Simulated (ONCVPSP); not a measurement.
**An ONCV potential for actinium, from input to tests**

Aim: build the potential from the settings below, then test how well it stands in for the atom: other configurations, scattering, ghost states and the plane-wave cutoff that it needs.

Program: ONCVPSP 4.0.1. Reference atom: LDA (Perdew-Wang 92), scalar-relativistic, spherical and spin-unpolarised. All values are calculated.

## Step 1: Settings

Typed settings, in words:

```json
{"element": "actinium (Ac, Z = 89)", "type": "optimised norm-conserving Vanderbilt (ONCV)", "frozen core": "[Xe] 4f14 5d10 6s2", "valence charge": "9", "reference configuration": "6p6 6d1 7s2", "partial waves": "7s: rc 3.90 bohr, ncon 4, nbas 7, qcut 1.5 1/bohr, 2 projectors, debl 3.7 Ha; 6p: rc 1.90 bohr, ncon 3, nbas 7, qcut 4.1 1/bohr, 2 projectors, debl 3.5 Ha; 6d: rc 3.15 bohr, ncon 4, nbas 8, qcut 3.2 1/bohr, 1 projector; f scattering state at 0.05 Ha: rc 3.00 bohr, ncon 4, nbas 8, qcut 3.6 1/bohr, 2 projectors, debl 0.5 Ha", "local potential": "polynomial inside 1.50 bohr (lpopt 5, dvloc0 0 Ha)", "core correction": "Teter function fitted to the true core (icmod 2), fcfact 0.25"}
```

The nodes and maxima of the atom's own shells, from an earlier all-electron run, set the scale for the radii.

All-electron outer shells of the reference configuration (LDA (PZ), scalar-relativistic, ld1.x):

| shell | level (eV) | outermost node (bohr) | outermost maximum (bohr) |
| --- | --- | --- | --- |
| 6p | -20.25 | 0.95 | 1.75 |
| 7s | -4.09 | 1.90 | 3.71 |
| 6d | -2.38 | 1.17 | 2.65 |
| 7p | -1.25 | 2.40 | 5.20 |
| 5f | -0.12 | 0.47 | 1.27 |

## Step 2: Generating the potential

File Ac.dat:

```
# ATOM AND REFERENCE CONFIGURATION
# atsym  z   nc   nv     iexc    psfile
  Ac 89.00   14    3  -001012      upf
#
#   n    l    f
    1    0    2.00
    2    0    2.00
    2    1    6.00
    3    0    2.00
    3    1    6.00
    3    2   10.00
    4    0    2.00
    4    1    6.00
    4    2   10.00
    4    3   14.00
    5    0    2.00
    5    1    6.00
    5    2   10.00
    6    0    2.00
    6    1    6.00
    6    2    1.00
    7    0    2.00
#
# PSEUDOPOTENTIAL AND OPTIMIZATION
# lmax
    3
#
#   l,   rc,      ep,       ncon, nbas, qcut
    0    3.90    0.00    4    7    1.50
    1    1.90    0.00    3    7    4.10
    2    3.15    0.00    4    8    3.20
    3    3.00    0.05    4    8    3.60
#
# LOCAL POTENTIAL
# lloc, lpopt,  rc(5),   dvloc0
    4    5    1.50    0.00
#
# VANDERBILT-KLEINMAN-BYLANDER PROJECTORs
# l, nproj, debl
    0    2    3.70
    1    2    3.50
    2    1    3.60
    3    2    0.50
#
# MODEL CORE CHARGE
# icmod, fcfact, rcfact
    2    0.25    1.05
#
# LOG DERIVATIVE ANALYSIS
# epsh1, epsh2, depsh
   -2.00    5.00    0.02
#
# OUTPUT GRID
# rlmax, drl
    6.00    0.01
#
# TEST CONFIGURATIONS
# ncnf
    4
# nvcnf
#   n    l    f
    3
    6    1    6.00
    6    2    1.00
    7    0    1.00
#
    3
    6    1    6.00
    6    2    1.00
    7    0    0.00
#
    3
    6    1    6.00
    6    2    0.00
    7    0    0.00
#
    3
    6    1    6.00
    6    2    2.00
    7    0    1.00
#
```

Command:

```
$ oncvpsp.x < Ac.dat > Ac.out
```

What the program wrote to Ac.out (without the consistency checks and plot data):

```text
ONCVPSP  (Optimized Norm-Conservinng Vanderbilt PSeudopotential)
scalar-relativistic version 4.0.1

#   n    l    f        energy (Ha)
    1    0    2.00    -3.9337951E+03
    2    0    2.00    -7.2625306E+02
    2    1    6.00    -6.0982084E+02
    3    0    2.00    -1.8109062E+02
    3    1    6.00    -1.4850420E+02
    3    2   10.00    -1.1881566E+02
    4    0    2.00    -4.4963459E+01
    4    1    6.00    -3.4308379E+01
    4    2   10.00    -2.3114909E+01
    4    3   14.00    -1.1063478E+01
    5    0    2.00    -9.6603251E+00
    5    1    6.00    -6.4349827E+00
    5    2   10.00    -2.9465798E+00
    6    0    2.00    -1.5004633E+00
    6    1    6.00    -7.4421212E-01
    6    2    1.00    -8.7215785E-02
    7    0    2.00    -1.5014197E-01

Reference configufation results
  iterations    23
  all-electron total energy (Ha)   -2.56908115D+04

Begin loop to  construct optimized pseudo wave functions
and semi-local pseudopoentials for all angular momenta

   Wellstate for l =  0  n = 12
     eigenvalue =   3.5499
     asymptotic potential =   4.0499
     half-point radius =  6.9630

Calculating optimized projector #   1

 for l=   0

    Fraction of norm inside rc  0.432087
    Optimizing pswf for qcut=   1.50 a_B^-1,  ecut=   1.12 Ha
    Residual kinetic energy error=  3.60D-03 Ha

    Energy error per electron        Cutoff
         Ha          eV             Ha
         0.01000     0.27211        0.75
         0.00100     0.02721        2.47
         0.00010     0.00272        6.64
         0.00001     0.00027        8.27

Calculating optimized projector #   2

 for l=   0

    Fraction of norm inside rc  0.145064
    Optimizing pswf for qcut=   1.50 a_B^-1,  ecut=   1.12 Ha
    Residual kinetic energy error=  9.22D-01 Ha

    Energy error per electron        Cutoff
         Ha          eV             Ha
         0.01000     0.27211        9.31
         0.00100     0.02721       11.52
         0.00010     0.00272       15.03
         0.00001     0.00027       19.94

   Wellstate for l =  1  n =  8
     eigenvalue =   2.7558
     asymptotic potential =   3.2558
     half-point radius =  3.3551

Calculating optimized projector #   1

 for l=   1

    Fraction of norm inside rc  0.496147
    Optimizing pswf for qcut=   4.10 a_B^-1,  ecut=   8.42 Ha
    Residual kinetic energy error=  2.74D-03 Ha

    Energy error per electron        Cutoff
         Ha          eV             Ha
         0.01000     0.27211        6.32
         0.00100     0.02721       15.97
         0.00010     0.00272       46.33
         0.00001     0.00027       90.14

Calculating optimized projector #   2

 for l=   1

    Fraction of norm inside rc  0.101360
    Optimizing pswf for qcut=   4.10 a_B^-1,  ecut=   8.42 Ha
    Residual kinetic energy error=  2.78D-02 Ha

    Energy error per electron        Cutoff
         Ha          eV             Ha
         0.01000     0.27211        9.83
         0.00100     0.02721       28.77
         0.00010     0.00272       53.40
         0.00001     0.00027       65.87

Calculating optimized projector #   1

 for l=   2

    Fraction of norm inside rc  0.470524
    Optimizing pswf for qcut=   3.20 a_B^-1,  ecut=   5.12 Ha
    Residual kinetic energy error=  2.48D-05 Ha

    Energy error per electron        Cutoff
         Ha          eV             Ha
         0.01000     0.27211        2.61
         0.00100     0.02721        3.69
         0.00010     0.00272        4.74
         0.00001     0.00027        6.06

WARNING wellstate: localized bound state found for n= 5 l= 3
WARNING this state with energy -0.00437353
WARNING will be used for the first projector

   Wellstate for l =  3  n =  6
     eigenvalue =   0.4956
     asymptotic potential =   0.9956
     half-point radius =  5.1995

Calculating optimized projector #   1

 for l=   3

    Fraction of norm inside rc  0.808407
    Optimizing pswf for qcut=   3.59 a_B^-1,  ecut=   6.46 Ha
    Residual kinetic energy error=  5.08D-02 Ha

    Energy error per electron        Cutoff
         Ha          eV             Ha
         0.01000     0.27211       17.24
         0.00100     0.02721       29.51
         0.00010     0.00272       42.01

Calculating optimized projector #   2

 for l=   3

    Fraction of norm inside rc  0.216424
    Optimizing pswf for qcut=   3.59 a_B^-1,  ecut=   6.46 Ha
    Residual kinetic energy error=  8.26D-02 Ha

    Energy error per electron        Cutoff
         Ha          eV             Ha
         0.01000     0.27211        9.51
         0.00100     0.02721       22.71
         0.00010     0.00272       34.84
         0.00001     0.00027       38.36

Construct Vanderbilt / Kleinmman-Bylander projectors

B matrix Hermiticity error, ll=   0
   1   2    8.9816E-05

  Orthonormal projector coefficients  9.8389E+00  1.2230E+00

B matrix Hermiticity error, ll=   1
   1   2   -4.2054E-04

  Orthonormal projector coefficients  8.7275E+00  1.6798E+00

B matrix Hermiticity error, ll=   3
   1   2    5.3010E-05

  Orthonormal projector coefficients -4.0435E+00 -3.0671E+00

Model core correction analysis
  based on d2Exc/dn_idn_j

d2excae - all-electron derivatives

   -1.871398D-02   -9.298575D-03   -3.898875D-03
   -9.298442D-03   -1.497289D-02   -1.474975D-02
   -3.898509D-03   -1.474676D-02   -1.936925D-02

d2excps - pseudofunction derivatives with no core correction

   -2.809553D-02   -1.159747D-02   -4.986554D-03
   -1.159770D-02   -1.576088D-02   -1.546504D-02
   -4.986327D-03   -1.546207D-02   -1.966668D-02

rms 2nd derivative error    3.377769E-03

amplitude prefactor, scale prefactor
    3.9548    1.3698

d2excps - pseudofunction derivatives with core correction

   -2.076580D-02   -9.955621D-03   -4.575221D-03
   -9.955487D-03   -1.519969D-02   -1.529419D-02
   -4.574891D-03   -1.529121D-02   -1.960388D-02

rms 2nd derivative error    8.620166E-04

Pseudoatom total energy  -18.389290

Diagnostic tests using Vanderbilt-Kleinman-Bylander pseudopotentials
  1 or more projectors used as specified by nproj input data

   l    rcore       rmatch      e in        delta e   norm test  slope test

   0   3.9123584   4.0311461  -0.1501420  -0.0000002   1.0000074   1.0000127
   0   3.9123584   4.0311461   3.5498580   0.0000443   1.0000423   1.0000422

   1   1.9084507   1.9663954  -0.7442121   0.0000883   1.0000864   1.0004923
   1   1.9084507   1.9663954   2.7557879  -0.0000007   1.0007788   1.0007788

   2   3.1543605   3.2501338  -0.0872158   0.0000001   1.0000007   1.0000023

   3   3.0069589   3.0982566  -0.0043735  -0.0000022   1.0001436   1.0001317
   3   3.0069589   3.0982566   0.4956265   0.0000042   1.0001676   1.0001676

 Testing for bound ghosts
   n   l    E NL Schr. Eq   E Basis Diag.   E Cutoff

       0                       -3.576760     12.21  WARNING - GHOST(-)
   1   0       -0.150142       -0.149891     12.21

   2   1       -0.744124       -0.743665     60.80

   3   2       -0.087216       -0.085685     25.87

   4   3       -0.004376       -0.003364     43.01

 Testing for highly-localized positive-energy ghosts
       l    <radius>/rc     E Basis Diag.   E Cutoff

       0        0.994228        2.424565     12.21  WARNING - GHOST(+)

       1        0.329357        3.567802     60.80  WARNING - GHOST(+)

Test configuration 0

   n   l     f        eae           eps        diff
   1   0  2.0000-3933.79509404
   2   0  2.0000 -726.25305520
   2   1  6.0000 -609.82083695
   3   0  2.0000 -181.09062172
   3   1  6.0000 -148.50420240
   3   2 10.0000 -118.81566312
   4   0  2.0000  -44.96345944
   4   1  6.0000  -34.30837850
   4   2 10.0000  -23.11490863
   4   3 14.0000  -11.06347787
   5   0  2.0000   -9.66032507
   5   1  6.0000   -6.43498270
   5   2 10.0000   -2.94657981
   6   0  2.0000   -1.50046330
   6   1  6.0000   -0.74421212   -0.74412378    8.83D-05
   6   2  1.0000   -0.08721579   -0.08721565    1.31D-07
   7   0  2.0000   -0.15014197   -0.15014216   -1.86D-07

    Total energies and differences
      AE_ref= -2.56908115D+04  AE_tst= -2.56908115D+04  dif=  0.00D+00
      PS_ref= -1.83892903D+01  PS_tst= -1.83892903D+01  dif=  2.49D-14
      PSP excitation error= -2.49D-14

Test configuration 1

   n   l     f        eae           eps        diff
   1   0  2.0000-3934.01256516
   2   0  2.0000 -726.46999675
   2   1  6.0000 -610.03777545
   3   0  2.0000 -181.30758877
   3   1  6.0000 -148.72116692
   3   2 10.0000 -119.03259605
   4   0  2.0000  -45.18039089
   4   1  6.0000  -34.52529446
   4   2 10.0000  -23.33180333
   4   3 14.0000  -11.28036998
   5   0  2.0000   -9.87690752
   5   1  6.0000   -6.65144054
   5   2 10.0000   -3.16274739
   6   0  2.0000   -1.71533214
   6   1  6.0000   -0.95741846   -0.95510599    2.31D-03
   6   2  1.0000   -0.28070114   -0.28004223    6.59D-04
   7   0  1.0000   -0.32789925   -0.32775743    1.42D-04

    Total energies and differences
      AE_ref= -2.56908115D+04  AE_tst= -2.56905744D+04  dif=  2.37D-01
      PS_ref= -1.83892903D+01  PS_tst= -1.81521391D+01  dif=  2.37D-01
      PSP excitation error=  8.13D-06

Test configuration 2

   n   l     f        eae           eps        diff
   1   0  2.0000-3934.26520788
   2   0  2.0000 -726.72191275
   2   1  6.0000 -610.28968209
   3   0  2.0000 -181.55947982
   3   1  6.0000 -148.97305143
   3   2 10.0000 -119.28444915
   4   0  2.0000  -45.43215113
   4   1  6.0000  -34.77702066
   4   2 10.0000  -23.58349255
   4   3 14.0000  -11.53205035
   5   0  2.0000  -10.12794057
   5   1  6.0000   -6.90222054
   5   2 10.0000   -3.41297542
   6   0  2.0000   -1.96280337
   6   1  6.0000   -1.20125093   -1.19650191    4.75D-03
   6   2  1.0000   -0.49815289   -0.49690058    1.25D-03

    Total energies and differences
      AE_ref= -2.56908115D+04  AE_tst= -2.56901510D+04  dif=  6.61D-01
      PS_ref= -1.83892903D+01  PS_tst= -1.77286819D+01  dif=  6.61D-01
      PSP excitation error= -4.71D-05

Test configuration 3

psatom: WARNING lschvkbb convergence error n,l,iter=   3   2   5
ea(ii),et,emin,emax -1.031934E-01 -1.135127E-01 -1.135127E-01 -1.135127E-01
run_config: WARNING for fully non-local PS atom, stg. 1
 WARNING no output for configuration 4

Test configuration 4

   n   l     f        eae           eps        diff
   1   0  2.0000-3933.76684750
   2   0  2.0000 -726.22321937
   2   1  6.0000 -609.79103391
   3   0  2.0000 -181.06101381
   3   1  6.0000 -148.47460169
   3   2 10.0000 -118.78592626
   4   0  2.0000  -44.93403027
   4   1  6.0000  -34.27895400
   4   2 10.0000  -23.08545278
   4   3 14.0000  -11.03403291
   5   0  2.0000   -9.63086083
   5   1  6.0000   -6.40550272
   5   2 10.0000   -2.91692663
   6   0  2.0000   -1.47122432
   6   1  6.0000   -0.71772981   -0.71596418    1.77D-03
   6   2  2.0000   -0.07248618   -0.07242655    5.96D-05
   7   0  1.0000   -0.14006402   -0.14046232   -3.98D-04

    Total energies and differences
      AE_ref= -2.56908115D+04  AE_tst= -2.56907463D+04  dif=  6.53D-02
      PS_ref= -1.83892903D+01  PS_tst= -1.83236704D+01  dif=  6.56D-02
      PSP excitation error= -3.64D-04
```

Wall time 4.9 s (1 thread of Intel Xeon Platinum 8488C, shared host).

The projector energies used in the f channel were -0.004, 0.496 Ha; the program set a typed value aside.

All-electron and pseudo partial waves u(r) = r·R(r), from the program's wave files:

```csv
r (bohr),6p AE,6p PS
0.195,0.0848,0.0171
0.390,0.0708,0.0658
0.585,-0.4168,0.1462
0.780,-0.3283,0.2620
0.975,0.0514,0.4040
1.170,0.4234,0.5495
1.365,0.6779,0.6821
1.560,0.8081,0.7885
1.755,0.8424,0.8382
1.950,0.8131,0.8131
2.145,0.7475,0.7475
2.340,0.6648,0.6647
2.535,0.5774,0.5774
2.730,0.4929,0.4929
2.925,0.4154,0.4154
3.120,0.3467,0.3467
3.315,0.2870,0.2871
3.510,0.2362,0.2362
3.705,0.1934,0.1935
3.900,0.1578,0.1578
4.095,0.1282,0.1283
4.290,0.1039,0.1039
4.485,0.0840,0.0840
4.680,0.0678,0.0678
4.875,0.0546,0.0546
5.070,0.0438,0.0439
```

Densities times 4π (e/bohr³); a dash where the program caps the true core:

```csv
r (bohr),pseudo valence,true core,model core
0.195,0.04773,–,6.234
0.585,0.3821,–,5.076
0.975,1.056,–,3.337
1.365,1.553,4.024,1.738
1.755,1.448,0.8365,0.6917
2.145,0.8206,0.197,0.1966
2.535,0.4059,0.04759,0.03443
2.925,0.2112,0.01146,0.002323
3.315,0.1239,0.00274,1.574e-05
3.705,0.07949,0.0006524,0.0001246
4.095,0.05328,0.0001552,1.733e-05
4.485,0.0362,3.683e-05,2.201e-06
4.875,0.02454,8.727e-06,5.368e-06
```

## Step 3: Transferability, from the output's test configurations

1 test gave no usable energy difference (6p6 6d0 7s0).

Excitation and ionisation energies from 6p6 6d1 7s2, with the error of the potential.

| valence configuration | charge | ΔE all-electron (eV) | error AE − PS (meV) |
| --- | --- | --- | --- |
| 6p6 6d1 7s1 | +1 | 6.453 | +0.2 |
| 6p6 6d1 7s0 | +2 | 17.975 | -1.3 |
| 6p6 6d2 7s1 | 0 | 1.776 | -9.9 |

## Step 4: Does it scatter like the atom?

Taken from the files of the generation run. The phase is arctan(r·R′/R) of the radial function R, unwrapped, with energies in Ha. A pole is an energy at which the radial function vanishes at the test radius. The pseudo phase is shifted by a multiple of π to meet the all-electron one at the reference energy. Levels narrower than the energy grid can be missing from the poles. The last column is the largest difference on the grid between −0.5 and +0.5 Ha.

| channel | radius (bohr) | reference (Ha) | poles AE | poles PS | window around the reference with phases within 0.05 rad (Ha) | largest difference near zero (rad) |
| --- | --- | --- | --- | --- | --- | --- |
| s | 3.96 | -0.15 | -1.49, 0.37, 2.51 | 0.31, 1.84, 2.76 | -1.5 to 0.5 | 0.031 |
| p | 1.93 | -0.74 | 1.36 | 1.34, 3.58 | below 3.5 | 0.001 |
| d | 3.19 | -0.09 | 0.42, 3.16 | 0.39, 1.15, 3.70 | below 0.6 | 0.016 |
| f | 3.04 | -0.00 | 0.12, 2.09 | 0.12, 1.48, 3.96 | below 0.7 | 0.011 |

Phases (rad) along the scan:

```csv
E (Ha),s AE,s PS,p AE,p PS
-1.98,1.409,-1.731,0.782,0.776
-1.62,1.375,-1.756,0.384,0.378
-1.26,-1.787,-1.796,-0.284,-0.287
-0.90,-1.867,-1.875,-0.852,-0.852
-0.54,-2.110,-2.123,-1.150,-1.150
-0.18,-3.915,-3.916,-1.309,-1.309
0.18,-4.615,-4.629,-1.405,-1.406
0.54,-4.782,-4.852,-1.471,-1.472
0.90,-4.983,-6.326,-1.521,-1.522
1.26,-6.617,-7.680,-1.561,-1.562
1.62,-7.635,-7.808,-1.596,-1.597
1.98,-7.770,-7.883,-1.629,-1.630
2.34,-7.832,-8.149,-1.663,-1.663
2.70,-7.878,-10.977,-1.699,-1.699
3.06,-7.932,-11.065,-1.741,-1.742
3.42,-8.037,-11.178,-1.795,-1.819
3.78,-8.776,-11.907,-1.871,-4.957
4.14,-10.723,-13.872,-1.991,-5.065
4.50,-10.884,-14.039,-2.218,-5.226
4.86,-10.939,-14.102,-2.720,-5.538
```

## Step 5: Plane-wave cutoff and ghosts

From the same output: the cutoffs (Ha) at which the residual kinetic energy of the hardest occupied pseudo-wave falls to 1 and 0.1 mHa per electron are 16 Ha and 46 Ha.

The program's own ghost test: GHOST(-) flagged for s at -97.3 eV; GHOST(+) flagged for s at 66.0 eV, p at 97.1 eV.

Cutoff (Ha) at which the first wave of each channel reaches a given error (Ha per electron):

```csv
error,s,p,d,f
1.0e-02,0.8,6.3,2.6,17.2
3.2e-03,1.2,8.3,3.2,26.7
1.0e-03,2.5,16.0,3.7,29.5
3.2e-04,5.4,38.9,4.2,31.7
1.0e-04,6.6,46.3,4.7,42.0
3.2e-05,7.4,63.9,5.4,100.0
```

## Step 6: What came out

| quantity | value |
| --- | --- |
| cutoffs for 1 and 0.1 mHa per electron, occupied waves | 16 Ha and 46 Ha |
| bound ghosts | s at -97.33 eV |
| GHOST(+) flags | s at 66 eV, p at 97 eV |
| largest test error (AE − PS) | -9.9 meV, for 6p6 6d2 7s1 (1 test unsolved) |
| largest phase difference near zero energy, channels read | 0.031 rad |
| rms error of d²Exc/dn², without and with the model core | 3.38 and 0.86 mHa |
| projector energies reset by the program | f: -0.004, 0.496 Ha |

A bound ghost (s) makes it unfit for use: electrons can fall into a state that the atom doesn't have. The worst unpolarised test, 6p6 6d2 7s1, is off by 9.9 meV on 1.8 eV; by total energies transferability rates as good where solved. Atomic tests can pass in spite of a ghost, since they solve only for the levels asked. Of the tests 1 gave no usable energy difference, which is a warning in itself. It counts as soft on the atom at that tolerance, with 16 Ha needed at the looser tolerance. The tighter tolerance needs 46 Ha, and converged work needs a cutoff nearer that. At the looser tolerance the 6p wave is the slowest; 6d needs 4 Ha. That counts occupied waves only; other projectors can need more. The program also flags highly localised states, GHOST(+) (s, p).
